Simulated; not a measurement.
# Ba3B: which structure is lowest

Aim: relax 2 candidate structures of Ba3B by the same steps and rank them by energy.

Method: DFT PBE, scalar-relativistic, plane waves, PAW.

1 further run of the same task is left out (it didn't finish).

## 1. The structure to begin with

The structure is cubic, space group Fm-3m (No. 225). The conventional cell has a = 8.173 Å, b = 8.173 Å, c = 8.173 Å, α = 90.00°, β = 90.00°, γ = 90.00°. Around Ba (site symmetry m-3m) lie 8 Ba at 3.54 Å. Around Ba (site symmetry -43m) lie 4 Ba at 3.54 Å and 4 B at 3.54 Å. B (site symmetry m-3m) is surrounded by 8 Ba at 3.54 Å.

Structure file:

```
Ba B
1.0
     0.00000    4.08634    4.08634
     4.08634    0.00000    4.08634
     4.08634    4.08634    0.00000
Ba B
3 1
Cartesian
  4.0863 4.0863 4.0863
  2.0432 2.0432 2.0432
  6.1295 6.1295 6.1295
  0.0000 0.0000 0.0000
```

This is candidate A: anti-BiF3 (D0_3) type (Fm-3m, No. 225).

## 2. A first look at the start (candidate A)

Input file input.yaml:

```yaml
crystal:
  lattice:
    - [0.0, 4.0863380814, 4.0863380814]
    - [4.0863380814, 0.0, 4.0863380814]
    - [4.0863380814, 4.0863380814, 0.0]
  atoms:
    - { symbol: Ba, position: [0.5, 0.5, 0.5] }
    - { symbol: Ba, position: [0.25, 0.25, 0.25] }
    - { symbol: Ba, position: [0.75, 0.75, 0.75] }
    - { symbol: B, position: [0.0, 0.0, 0.0] }
basis:
  ecutwfc: 420
kpoints:
  mp_grid: { grid: [4, 4, 4] }
hamiltonian:
  xc: pbe
scf:
  occupations: { method: gaussian, width: 0.1 }
  lower_state_search: "off"
output:
  forces: true
  stress: true
  eigenvalues: true
```

Run with:

```sh
> dft run input.yaml --threads 1 --pin off --max-ram 2560MiB --backend cpu --events-out ev --progress --plain --runs-dir out
```

The log of the run, shortened:

```text
Warning: RAYON_NUM_THREADS=1 ignored (pool sized by the plan → 1); use --threads N
[...]
Pseudopotentials: kind: paw
Pseudopotential: Ba, paw, valence charge 10, recommended cutoff 420 eV (normal), Ba.paw
Pseudopotential: B, paw, valence charge 3, recommended cutoff 420 eV (normal), B.paw
Functional definition: PBE
[...]
Crystal: 4 atoms, lattice volume = 136.469 Å³
Basis set: ecut = 420 eV, 2685 PW (Γ), exchange–correlation on 80×80×80 points (8 copies of the dense FFT grid, shifted against one another)
Bands: 21, of which v1, the nominal top of the filled ones, is band 17 counted from 1 (16 counted from 0)
Symmetry: 48 space group operations
Space group: Fm-3m (ITA 225), of the structure as read, at distance tolerance 5.1e-5 Å
[...]
Entropy (-TS):   -0.031366 eV (-7.842 meV/atom)
Fermi energy:    9.385075 eV
[...]
--- Forces (eV/Å), atoms counted from 1 ---
  atom   1  Ba     0.00000000     0.00000000    -0.00000000
  atom   2  Ba    -0.00000000     0.00000000     0.00000000
  atom   3  Ba    -0.00000000     0.00000000     0.00000000
  atom   4  B     -0.00000000     0.00000000     0.00000000
[...]
--- Stress (GPa, compression-positive) ---
       -0.628871      -0.000000      -0.000000
       -0.000000      -0.628871       0.000000
        0.000000       0.000000      -0.628871
  P = ⅓ Tr σ = -0.6289 GPa (-6.289 kbar)
--- Band table (eV; the first three rows and the last of 8) ---
  k-point 0: bands = ["-19.9440", "-19.1265", "-19.1081", "-5.4482", "-5.4482", "-5.4482", "-4.7260", "-4.7260", "-4.7260", "-3.9741", "-3.9741", "-3.9741", "3.8309", "8.2011", "8.2011", "8.4963", "8.4963", "8.4963", "9.4770", "10.8287", "10.8287"]
[...]
```

Wall time 2.8 s (1 thread of Arm Neoverse V2, shared host); peak memory 0.35 GiB.

Read-out: pressure -0.6 GPa, largest force 0.00 eV/Å, gap on this mesh none (metal). The gap decides the next run's mesh: 10×10×10 points.

## 3. Full relaxation (candidate A)

Changes to input.yaml since step 2:

```diff
@@ -13,3 +13,3 @@
 kpoints:
-  mp_grid: { grid: [4, 4, 4] }
+  mp_grid: { grid: [10, 10, 10] }
 hamiltonian:
@@ -18,3 +18,2 @@
   occupations: { method: gaussian, width: 0.1 }
-  lower_state_search: "off"
 output:
@@ -23 +22,6 @@
   eigenvalues: true
+relax:
+  adjacent_minimum: "off"
+  f_tol: 0.01
+  max_steps: 80
+  cell: { stress_tol: 0.05 }
```

Run with:

```sh
> dft run input.yaml --threads 1 --pin off --max-ram 2560MiB --backend cpu --events-out ev --progress --plain --runs-dir out
```

The log of the run:

```text
Warning: RAYON_NUM_THREADS=1 ignored (pool sized by the plan → 1); use --threads N
Engine: dft, aarch64-unknown-linux-gnu
[... 4 set-up lines as earlier in the session ...]
  parameter kappa = 0.804
  parameter beta = 0.06672455060314922
  exchange = pbe_x(kappa = kappa, mu = beta*pi^2/3)
  correlation = pbe_c(beta = beta)
Crystal: 4 atoms, lattice volume = 136.469 Å³
Basis set: ecut = 420 eV, 2685 PW (Γ), exchange–correlation on 80×80×80 points (8 copies of the dense FFT grid, shifted against one another)
Bands: 21, of which v1, the nominal top of the filled ones, is band 17 counted from 1 (16 counted from 0)
[... 2 set-up lines as earlier in the session ...]
k-points: 47 of 1000
Non-local potential: Ba, projectors of the file, l = 0: 3, l = 1: 2, l = 2: 2, l = 3: 2
Non-local potential: B, projectors of the file, l = 0: 2, l = 1: 2, l = 2: 1
PAW form: soft (Blöchl's): semilocal exchange-correlation on the pseudo side does not see the compensation charge
PAW one-centre angular grid: Ba, 194 points (default); XC on 64 Gauss nodes
PAW one-centre angular grid: B, 110 points (default); XC on 64 Gauss nodes
Initial density: superposition of atomic densities (neutral atoms: chi_scale 0, normalization atom), corrected by the library's trained network
Initial wavefunctions: pseudopotential atomic-orbital guess
Functional: x = pbe(κ = 0.804, μ = 0.2195149727645171), c = pbe(β = 0.06672455060314922)
SCF iter   1: F=—  HF=-18001.010653 eV  |F-HF|=—  |Δ(HF+E_count)|=         —  Δρ=2.39e-3  dr2=1.47e-2  ethr=1.77e-3  ⟨swp⟩=10.1  Hψ=6023  notcnv=0
preconditioner: auto → Kerker (q_TF=auto, 2.153 Å⁻¹)  [metal: Δε(μ)=0.016 eV  Ē_g=10.676 eV  σ=0.100 eV  W_gap=0.09  n_scr=14 (ndim 8)  ℏωp=16.5 eV  f_vac=0.000  D(μ)=3.60/eV (n_scr^D=26)]
SCF iter   2: F=—  HF=-18001.008912 eV  |F-HF|=—  |Δ(HF+E_count)|=   1.74e-3  Δρ=1.36e-3  dr2=4.78e-3  ethr=4.45e-5  ⟨swp⟩=2.2  Hψ=1619  notcnv=0
SCF iter   3: F=—  HF=-18001.008161 eV  |F-HF|=—  |Δ(HF+E_count)|=   7.51e-4  Δρ=4.59e-4  dr2=7.65e-4  ethr=1.45e-5  ⟨swp⟩=2.8  Hψ=1854  notcnv=0
SCF iter   4: F=—  HF=-18001.008069 eV  |F-HF|=—  |Δ(HF+E_count)|=   9.21e-5  Δρ=1.38e-4  dr2=1.96e-5  ethr=2.32e-6  ⟨swp⟩=2.0  Hψ=1209  notcnv=0
SCF iter   5: F=—  HF=-18001.008081 eV  |F-HF|=—  |Δ(HF+E_count)|=   1.13e-5  Δρ=2.63e-5  dr2=1.02e-6  ethr=5.94e-8  ⟨swp⟩=2.1  Hψ=1796  notcnv=0
SCF iter   6: F=-18001.008081 eV  HF=-18001.008081 eV  |F-HF|=2.72e-9  |Δ(HF+E_count)|=   6.54e-7  Δρ=5.46e-6  dr2=7.21e-8  ethr=3.03e-10  ⟨swp⟩=7.2  Hψ=5860  notcnv=0
SCF 1 converged in 6 iterations: F = -18001.008081 eV  dr2 = 7.21e-8
relax step   1: F+E_penalty+E_count = -18001.00808122 eV  Δ(F+E_penalty+E_count) = +0.000e0 eV  max|allowed force component| = 9.830e-18 eV/Å  Δτ_max = 0.0000 Å  P = -1.008 GPa  Ω = 136.469 Å³  (6 SCF iters, dr2 threshold 1.00e-7 eV, accepted)
Crystal: 4 atoms, lattice volume = 131.625 Å³
Basis set: ecut = 420 eV, 2637 PW (Γ), exchange–correlation on 80×80×80 points (8 copies of the dense FFT grid, shifted against one another)
Initial density: handed on by an earlier stage of this run
Initial wavefunctions: those handed on with the density
iter 1 solved again at ethr=9.88e-6 eV; its pass at ethr=3.10e-3 eV (dr2=3.26e-3 eV) is discarded
SCF iter   1: F=—  HF=-18001.032386 eV  |F-HF|=—  |Δ(HF+E_count)|=         —  Δρ=1.32e-3  dr2=3.03e-3  ethr=9.88e-6  ⟨swp⟩=2.0  Hψ=6537  notcnv=0
preconditioner: auto → Kerker (q_TF=auto, 2.166 Å⁻¹)  [metal: Δε(μ)=0.034 eV  Ē_g=10.699 eV  σ=0.100 eV  W_gap=0.19  n_scr=14 (ndim 8)  ℏωp=16.8 eV  f_vac=0.000  D(μ)=3.16/eV (n_scr^D=14)]
SCF iter   2: F=—  HF=-18001.031685 eV  |F-HF|=—  |Δ(HF+E_count)|=   7.00e-4  Δρ=7.54e-4  dr2=9.65e-4  ethr=9.19e-6  ⟨swp⟩=1.2  Hψ=1122  notcnv=0
SCF iter   3: F=—  HF=-18001.031330 eV  |F-HF|=—  |Δ(HF+E_count)|=   3.56e-4  Δρ=1.51e-4  dr2=7.53e-5  ethr=2.92e-6  ⟨swp⟩=2.0  Hψ=1635  notcnv=0
SCF iter   4: F=—  HF=-18001.031315 eV  |F-HF|=—  |Δ(HF+E_count)|=   1.44e-5  Δρ=5.73e-5  dr2=3.62e-6  ethr=2.28e-7  ⟨swp⟩=2.0  Hψ=1214  notcnv=0
SCF iter   5: F=-18001.031317 eV  HF=-18001.031317 eV  |F-HF|=3.60e-8  |Δ(HF+E_count)|=   1.28e-6  Δρ=1.04e-5  dr2=1.72e-7  ethr=1.21e-9  ⟨swp⟩=7.1  Hψ=5454  notcnv=0
SCF 2 converged in 5 iterations: F = -18001.031317 eV  dr2 = 1.72e-7
relax step   2: F+E_penalty+E_count = -18001.03131665 eV  Δ(F+E_penalty+E_count) = -2.324e-2 eV  max|allowed force component| = 8.905e-17 eV/Å  Δτ_max = 0.0000 Å  P = -0.478 GPa  Ω = 131.625 Å³  energy of the carried Pulay correction = +3.801e-4 eV  (5 SCF iters, dr2 threshold 4.00e-7 eV, accepted)
Crystal: 4 atoms, lattice volume = 127.543 Å³
Basis set: ecut = 420 eV, 2445 PW (Γ), exchange–correlation on 80×80×80 points (8 copies of the dense FFT grid, shifted against one another)
iter 1 solved again at ethr=8.31e-6 eV; its pass at ethr=3.10e-3 eV (dr2=2.74e-3 eV) is discarded
SCF iter   1: F=—  HF=-18001.037683 eV  |F-HF|=—  |Δ(HF+E_count)|=         —  Δρ=1.21e-3  dr2=2.54e-3  ethr=8.31e-6  ⟨swp⟩=2.1  Hψ=6056  notcnv=0
preconditioner: auto → Kerker (q_TF=auto, 2.178 Å⁻¹)  [metal: Δε(μ)=0.048 eV  Ē_g=10.730 eV  σ=0.100 eV  W_gap=0.26  n_scr=14 (ndim 8)  ℏωp=17.1 eV  f_vac=0.000  D(μ)=3.02/eV (n_scr^D=14)]
SCF iter   2: F=—  HF=-18001.037083 eV  |F-HF|=—  |Δ(HF+E_count)|=   6.00e-4  Δρ=6.87e-4  dr2=7.85e-4  ethr=7.70e-6  ⟨swp⟩=1.8  Hψ=1355  notcnv=0
SCF iter   3: F=—  HF=-18001.036782 eV  |F-HF|=—  |Δ(HF+E_count)|=   3.01e-4  Δρ=1.60e-4  dr2=8.10e-5  ethr=2.38e-6  ⟨swp⟩=2.0  Hψ=1629  notcnv=0
SCF iter   4: F=—  HF=-18001.036766 eV  |F-HF|=—  |Δ(HF+E_count)|=   1.57e-5  Δρ=5.41e-5  dr2=2.97e-6  ethr=2.45e-7  ⟨swp⟩=2.8  Hψ=1725  notcnv=0
SCF iter   5: F=-18001.036768 eV  HF=-18001.036768 eV  |F-HF|=3.08e-8  |Δ(HF+E_count)|=   1.30e-6  Δρ=1.00e-5  dr2=1.53e-7  ethr=1.21e-9  ⟨swp⟩=7.0  Hψ=5413  notcnv=0
SCF 3 converged in 5 iterations: F = -18001.036768 eV  dr2 = 1.53e-7
relax step   3: F+E_penalty+E_count = -18001.03676765 eV  Δ(F+E_penalty+E_count) = -5.451e-3 eV  max|allowed force component| = 4.395e-17 eV/Å  Δτ_max = 0.0000 Å  P = +0.096 GPa  Ω = 127.543 Å³  energy of the carried Pulay correction = +7.113e-4 eV  (5 SCF iters, dr2 threshold 4.00e-7 eV, accepted)
Crystal: 4 atoms, lattice volume = 128.148 Å³
iter 1 solved again at ethr=1.24e-7 eV; its pass at ethr=3.10e-3 eV (dr2=4.11e-5 eV) is discarded
SCF iter   1: F=—  HF=-18001.036925 eV  |F-HF|=—  |Δ(HF+E_count)|=         —  Δρ=1.88e-4  dr2=6.09e-5  ethr=1.24e-7  ⟨swp⟩=2.6  Hψ=5982  notcnv=0
preconditioner: auto → Kerker (q_TF=auto, 2.176 Å⁻¹)  [metal: Δε(μ)=0.045 eV  Ē_g=10.739 eV  σ=0.100 eV  W_gap=0.25  n_scr=14 (ndim 8)  ℏωp=17.0 eV  f_vac=0.000  D(μ)=3.07/eV (n_scr^D=14)]
SCF iter   2: F=—  HF=-18001.036912 eV  |F-HF|=—  |Δ(HF+E_count)|=   1.34e-5  Δρ=1.04e-4  dr2=1.75e-5  ethr=1.24e-7  ⟨swp⟩=2.4  Hψ=1419  notcnv=0
SCF iter   3: F=—  HF=-18001.036905 eV  |F-HF|=—  |Δ(HF+E_count)|=   6.13e-6  Δρ=2.59e-5  dr2=2.15e-6  ethr=5.31e-8  ⟨swp⟩=2.0  Hψ=1631  notcnv=0
SCF iter   4: F=—  HF=-18001.036905 eV  |F-HF|=—  |Δ(HF+E_count)|=   4.72e-7  Δρ=7.33e-6  dr2=5.67e-8  ethr=6.50e-9  ⟨swp⟩=3.0  Hψ=1803  notcnv=0
SCF iter   5: F=-18001.036905 eV  HF=-18001.036905 eV  |F-HF|=6.04e-10  |Δ(HF+E_count)|=   2.60e-8  Δρ=1.49e-6  dr2=3.16e-9  ethr=6.99e-11  ⟨swp⟩=4.3  Hψ=3614  notcnv=0
SCF 4 converged in 5 iterations: F = -18001.036905 eV  dr2 = 3.16e-9
relax step   4: F+E_penalty+E_count = -18001.03690501 eV  Δ(F+E_penalty+E_count) = -1.374e-4 eV  max|allowed force component| = 4.857e-17 eV/Å  Δτ_max = 0.0000 Å  P = +0.003 GPa  Ω = 128.148 Å³  energy of the carried Pulay correction = +6.616e-4 eV  (5 SCF iters, dr2 threshold 2.31e-8 eV, accepted)
Initial wavefunctions: pseudopotential atomic-orbital guess (no wavefunctions were taken with the density)
iter 1 solved again at ethr=1.11e-7 eV; its pass at ethr=3.10e-3 eV (dr2=3.66e-5 eV) is discarded
SCF iter   1: F=—  HF=-18001.036356 eV  |F-HF|=—  |Δ(HF+E_count)|=         —  Δρ=2.80e-5  dr2=2.04e-7  ethr=1.11e-7  ⟨swp⟩=3.6  Hψ=9231  notcnv=0
preconditioner: auto → Kerker (q_TF=auto, 2.176 Å⁻¹)  [metal: Δε(μ)=0.046 eV  Ē_g=10.738 eV  σ=0.100 eV  W_gap=0.25  n_scr=14 (ndim 8)  ℏωp=17.0 eV  f_vac=0.000  D(μ)=3.07/eV (n_scr^D=14)]
SCF iter   2: F=—  HF=-18001.036357 eV  |F-HF|=—  |Δ(HF+E_count)|=   9.99e-7  Δρ=1.51e-5  dr2=3.79e-8  ethr=6.17e-10  ⟨swp⟩=2.0  Hψ=1484  notcnv=0
SCF iter   3: F=—  HF=-18001.036357 eV  |F-HF|=—  |Δ(HF+E_count)|=   4.26e-7  Δρ=6.65e-6  dr2=8.57e-9  ethr=1.15e-10  ⟨swp⟩=2.0  Hψ=1217  notcnv=0
SCF iter   4: F=—  HF=-18001.036357 eV  |F-HF|=—  |Δ(HF+E_count)|=   9.78e-8  Δρ=2.14e-7  dr2=6.19e-11  ethr=2.60e-11  ⟨swp⟩=2.9  Hψ=1851  notcnv=0
SCF iter   5: F=-18001.036357 eV  HF=-18001.036357 eV  |F-HF|=0.00e0  |Δ(HF+E_count)|=  7.28e-12  Δρ=3.50e-8  dr2=3.69e-12  ethr=1.00e-12  ⟨swp⟩=4.3  Hψ=3737  notcnv=0
SCF 5 converged in 5 iterations: F = -18001.036357 eV  dr2 = 3.69e-12
relax step   5: F+E_penalty+E_count = -18001.03635750 eV  Δ(F+E_penalty+E_count) = +5.475e-4 eV  max|allowed force component| = 3.932e-17 eV/Å  Δτ_max = 0.0000 Å  P = -0.001 GPa  Ω = 128.148 Å³  stress off target by 7.79e-4 GPa  SCF on the basis re-selected at this cell (its energy is not comparable with the rows above)  (5 SCF iters)
basis re-selected at this cell: Δ(F+E_penalty+E_count) = +5.475e-4 eV, ΔP = -0.004 GPa vs the last step (what re-selecting the basis moved, of the pressure what is left beyond the Pulay correction that the steps carried, after the strain that the cell walked since its last selection, with what the two solves' SCF thresholds leave and, on support functions, any second-order correction that the steps lacked; it is no measure of the basis error at this ecutwfc). This SCF's stress stands 7.79e-4 GPa from its target on what of the cell is left free (relax.cell.stress_tol is 5.00e-2 GPa) and its largest allowed force component is 3.93e-17 eV/Å (relax.f_tol is 1.00e-2 eV/Å): within both
SCF converged after 5 iterations
Free energy (F): -18001.036357 eV
Harris-Foulkes:  -18001.036357 eV  (|F-HF|=0.00e0)
Internal energy: -18001.021030 eV  (E = F + TS)
E sigma→0 (E₀):  -18001.028694 eV
Entropy (-TS):   -0.015327 eV (-3.832 meV/atom)
Fermi energy:    10.059427 eV
--- Per-component energies (eV) ---
  E_band       = -110.507762
  E_kinetic    = 548.222615
  E_local      = -788.183993  (includes V_loc(G=0)·N_el)
  E_nonlocal   = 186.091493
  E_hartree    = 248.426717
  E_xc         = -534.445920
  E_vxc        = -443.304615  (∫ρ·V_xc dr)
  E_paw        = -15756.557406  (= ΣΔE_a)
  E_vpaw       = -110.186654  (= ΣTr[D̂ρ^β])
  E_aug_tail   = -0.000007  (compensation charges beyond the density's cutoff)
  E_ewald      = -1904.574529
  E_smearing   = -0.015327  (= −TS)
  E_closure    = 0.000000  (closes the sum)
  Σ components = -18001.036357   (vs F -18001.036357, Δ=0.00e0)
--- Forces (eV/Å), atoms counted from 1 ---
  atom   1  Ba     0.00000000    -0.00000000    -0.00000000
  atom   2  Ba    -0.00000000    -0.00000000     0.00000000
  atom   3  Ba     0.00000000     0.00000000    -0.00000000
  atom   4  B     -0.00000000     0.00000000     0.00000000
  max |Σ_I F_I| component: 9.25e-18 eV/Å
--- Stress (GPa, compression-positive) ---
       -0.000779      -0.000000       0.000000
       -0.000000      -0.000779      -0.000000
        0.000000      -0.000000      -0.000779
  P = ⅓ Tr σ = -0.0008 GPa (-0.008 kbar)
--- Band table (eV; the first three rows and the last of 47) ---
  k-point 0: bands = ["-19.2432", "-18.3307", "-18.3223", "-4.7854", "-4.7854", "-4.7854", "-4.0330", "-4.0330", "-4.0330", "-3.1316", "-3.1316", "-3.1316", "4.4561", "8.7596", "8.7596", "9.1330", "9.1330", "9.1330", "10.5199", "11.6993", "11.6993"]
  k-point 1: bands = ["-19.2345", "-18.3372", "-18.3264", "-4.8178", "-4.8095", "-4.8095", "-4.0036", "-4.0036", "-3.9511", "-3.1824", "-3.1348", "-3.1348", "4.5223", "8.6762", "8.6762", "8.9067", "9.3473", "9.3473", "10.8577", "11.6359", "11.6359"]
  k-point 2: bands = ["-19.2109", "-18.3549", "-18.3372", "-4.8684", "-4.8650", "-4.8650", "-3.9347", "-3.9347", "-3.7717", "-3.3113", "-3.1424", "-3.1424", "4.6781", "8.6118", "8.6118", "8.6712", "9.7765", "9.7765", "11.0056", "11.4929", "11.4929"]
  k-point 46: bands = ["-19.1059", "-18.4172", "-18.3985", "-5.2433", "-4.9917", "-4.7629", "-4.1088", "-3.4012", "-3.3685", "-3.3137", "-3.2479", "-3.2420", "4.9276", "8.7361", "8.8156", "9.2858", "10.5349", "10.5502", "10.6174", "10.6995", "11.3410"]
--- Relaxed structure (4 steps of the walk, 4 accepted, 1 SCFs on fresh bases) ---
  F+E_penalty+E_count = -18001.03635750 eV   max|allowed force component| = 3.932e-17 eV/Å   (the final SCF, on the basis selected at the relaxed cell)
  cell:  # Å, volume = 128.1477 Å³
    - [-1.3693811212089278e-34, 4.001537842369531, 4.001537842369531]
    - [4.001537842369531, -5.127218220732951e-34, 4.001537842369531]
    - [4.001537842369531, 4.001537842369531, -1.3375351586350926e-34]
  atoms:
    - { symbol: Ba, position: [0.5, 0.5, 0.5] }
    - { symbol: Ba, position: [0.25, 0.25, 0.25] }
    - { symbol: Ba, position: [0.7499999999999999, 0.7499999999999999, 0.7499999999999999] }
    - { symbol: B, position: [-1.4274295433142183e-34, 1.7612737701254538e-34, 3.8085243963061214e-34] }
```

It took 42 s on 1 thread of Arm Neoverse V2, shared host; peak memory 0.44 GiB.

Step by step:

| step | energy from step 1 (eV/cell) | largest force component (eV/Å) | pressure (GPa) | volume (Å³) |
| --- | --- | --- | --- | --- |
| 1 | 0.0000 | 0.0000 | -1.01 | 136.47 |
| 2 | -0.0232 | 0.0000 | -0.48 | 131.63 |
| 3 | -0.0287 | 0.0000 | 0.10 | 127.54 |
| 4 | -0.0288 | 0.0000 | 0.00 | 128.15 |
| 5 | -0.0283 | 0.0000 | 0.00 | 128.15 |

Step 1 is the start. Step 5 repeats the geometry before it on a plane-wave basis chosen anew for that cell, so its energy need not be comparable with the rows above.

Lengths and angles in the start's conventional setting:

|  | before | after | change |
| --- | --- | --- | --- |
| a (Å) | 8.173 | 8.003 | -2.1 % |
| b (Å) | 8.173 | 8.003 | -2.1 % |
| c (Å) | 8.173 | 8.003 | -2.1 % |
| volume (Å³/atom) | 34.12 | 32.04 | -6.1 % |
| shortest distance (Å) | 3.539 | 3.465 | -2.1 % |
| space group (0.01 Å) | Fm-3m | Fm-3m | same |

Forces and stress were held to the start's 48 operations: a distortion of lower symmetry was not tested.

## 4. Relaxation repeated from the new cell (candidate A)

Changes to input.yaml since step 3:

```diff
@@ -2,5 +2,5 @@
   lattice:
-    - [0.0, 4.0863380814, 4.0863380814]
-    - [4.0863380814, 0.0, 4.0863380814]
-    - [4.0863380814, 4.0863380814, 0.0]
+    - [0.0, 4.0015378424, 4.0015378424]
+    - [4.0015378424, 0.0, 4.0015378424]
+    - [4.0015378424, 4.0015378424, 0.0]
   atoms:
```

Run with:

```sh
> dft run input.yaml --threads 1 --pin off --max-ram 2560MiB --backend cpu --events-out ev --progress --plain --runs-dir out
```

The log of the run, shortened:

```text
Warning: RAYON_NUM_THREADS=1 ignored (pool sized by the plan → 1); use --threads N
[...]
[... 4 set-up lines as earlier in the session ...]
[...]
Crystal: 4 atoms, lattice volume = 128.148 Å³
[...]
  cell:  # Å, volume = 128.1477 Å³
    - [0.0, 4.0015378424, 4.0015378424]
    - [4.0015378424, 0.0, 4.0015378424]
    - [4.0015378424, 4.0015378424, 0.0]
  atoms:
    - { symbol: Ba, position: [0.49999999999999994, 0.49999999999999994, 0.49999999999999994] }
    - { symbol: Ba, position: [0.24999999999999997, 0.24999999999999997, 0.24999999999999997] }
    - { symbol: Ba, position: [0.7499999999999999, 0.7499999999999999, 0.7499999999999999] }
    - { symbol: B, position: [0.0, 0.0, 0.0] }
```

Run time: 18 s. Hardware: 1 thread of Arm Neoverse V2, shared host; peak memory 0.43 GiB.

Step by step:

| step | energy from step 1 (eV/cell) | largest force component (eV/Å) | pressure (GPa) | volume (Å³) |
| --- | --- | --- | --- | --- |
| 1 | 0.0000 | 0.0000 | 0.00 | 128.15 |
| 2 | 0.0000 | 0.0000 | 0.00 | 128.15 |

Step 1 is the start. Step 2 repeats the geometry before it on a plane-wave basis chosen anew for that cell, so its energy need not be comparable with the rows above.

Lengths and angles in the start's conventional setting:

|  | before | after | change |
| --- | --- | --- | --- |
| a (Å) | 8.003 | 8.003 | 0.0 % |
| b (Å) | 8.003 | 8.003 | 0.0 % |
| c (Å) | 8.003 | 8.003 | 0.0 % |
| volume (Å³/atom) | 32.04 | 32.04 | 0.0 % |
| shortest distance (Å) | 3.465 | 3.465 | 0.0 % |
| space group (0.01 Å) | Fm-3m | Fm-3m | same |

Forces and stress were held to the start's 48 operations: a distortion of lower symmetry was not tested.

## 5. Variant: mp_grid.grid [12, 12, 12], xc lda, ecutwfc left out

Changes to input.yaml since step 4:

```diff
@@ -10,8 +10,6 @@
     - { symbol: B, position: [0.0, 0.0, 0.0] }
-basis:
-  ecutwfc: 420
 kpoints:
-  mp_grid: { grid: [10, 10, 10] }
+  mp_grid: { grid: [12, 12, 12] }
 hamiltonian:
-  xc: pbe
+  xc: lda
 scf:
@@ -20,8 +18,3 @@
   forces: true
+  eigenvalues: true
   stress: true
-  eigenvalues: true
-relax:
-  adjacent_minimum: "off"
-  f_tol: 0.01
-  max_steps: 80
-  cell: { stress_tol: 0.05 }
```

Run with:

```sh
> dft run input.yaml --threads 1 --pin off --max-ram 2560MiB --backend cpu --events-out ev --progress --plain --runs-dir out
```

The log of the run, shortened:

```text
Warning: RAYON_NUM_THREADS=1 ignored (pool sized by the plan → 1); use --threads N
[...]
[... 3 set-up lines as earlier in the session ...]
Functional definition: SPW92
[...]
Crystal: 4 atoms, lattice volume = 128.148 Å³
Basis set: ecut = 420 eV, 2445 PW (Γ)
[...]
--- Stress (GPa, compression-positive) ---
       -3.192355      -0.000000       0.000000
        0.000000      -3.192355       0.000000
        0.000000      -0.000000      -3.192355
  P = ⅓ Tr σ = -3.1924 GPa (-31.924 kbar)
--- Band table (eV; the first three rows and the last of 72) ---
  k-point 0: bands = ["-19.5162", "-18.6184", "-18.6148", "-4.9992", "-4.9992", "-4.9992", "-4.2642", "-4.2642", "-4.2642", "-3.3426", "-3.3426", "-3.3426", "4.2532", "8.4847", "8.4847", "8.8684", "8.8684", "8.8684", "10.1626", "11.3968", "11.3968"]
[...]
```

Run time: 12 s. Hardware: 1 thread of Arm Neoverse V2, shared host; peak memory 0.43 GiB.

```tsv
run	ending	energy change	pressure (GPa)	gap (eV)	force (eV/Å)	cycles	time
step 4	converged	-	0.0	0.00	0.00	-	18 s
variant	converged	not comparable	-3.2	0.00	0.00	6	12 s
```

Total energies don't compare across a change of functional; the pressure goes from 0.0 to -3.2 GPa. The k-point mesh changed too.

(Continued in part 2 of 3.)
